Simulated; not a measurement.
# Hf3Te2: a trial structure relaxed, part 2 of 4

The task: take a trial cell of Hf3Te2 to zero force and stress.

DFT PBE, scalar-relativistic, plane waves, PAW.

## Step 4: Another rough relaxation

The end of the coarse run is made exact in the group found at a tolerance of 0.06 Å and reduced to its primitive cell.

Input file input.yaml:

```yaml
crystal:
  lattice:
    - [4.6431554433, 0.0, 0.0]
    - [-2.3215777217, 4.0210905677, 0.0]
    - [0.0, 0.0, 6.5241057279]
  atoms:
    - { symbol: Hf, position: [0.3333333333, 0.6666666667, 0.6484038886] }
    - { symbol: Hf, position: [0.6666666667, 0.3333333333, 0.3515961114] }
    - { symbol: Hf, position: [0.0, 0.0, 0.0] }
    - { symbol: Te, position: [0.3333333333, 0.6666666667, 0.1979393715] }
    - { symbol: Te, position: [0.6666666667, 0.3333333333, 0.8020606285] }
basis:
  ecutwfc: 420
kpoints:
  mp_grid: { grid: [6, 6, 4] }
hamiltonian:
  xc: pbe
scf:
  occupations: { method: gaussian, width: 0.1 }
  lower_state_search: "off"
output:
  forces: true
  stress: true
  eigenvalues: true
relax:
  adjacent_minimum: "off"
  f_tol: 0.04
  max_steps: 70
  cell: { stress_tol: 0.4 }
```

Started as:

```bash
$ dft run input.yaml --threads 1 --pin off --max-ram 2560MiB --backend cpu --events-out ev --progress --plain --runs-dir out
```

What it wrote, shortened:

```text
[...]
relax step   6: F+E_penalty+E_count = -61124.22354650 eV  Δ(F+E_penalty+E_count) = -2.879e-5 eV  max|allowed force component| = 1.813e-2 eV/Å  Δτ_max = 0.0000 Å  P = -0.041 GPa  Ω = 121.130 Å³  stress off target by 1.82e-1 GPa  SCF on the basis re-selected at this cell (its energy is not [...]
SCF converged after 5 iterations
Free energy (F): -61124.223546 eV
[...]
E sigma→0 (E₀):  -61124.215770 eV
[...]
  atoms:
    - { symbol: Hf, position: [0.33333333333333337, 0.6666666666666666, 0.6675467860945737] }
    - { symbol: Hf, position: [0.6666666666666667, 0.33333333333333337, 0.3324532139054261] }
    - { symbol: Hf, position: [4.981499543628182e-35, 1.089627440556067e-34, 3.9884166849680674e-20] }
    - { symbol: Te, position: [0.33333333333333337, 0.6666666666666666, 0.19183220628127173] }
    - { symbol: Te, position: [0.6666666666666667, 0.33333333333333337, 0.808167793718728] }
```

It took 86 s on 1 thread of Arm Neoverse V1, shared host; peak memory 0.48 GiB.

(Continued in part 3 of 4.)
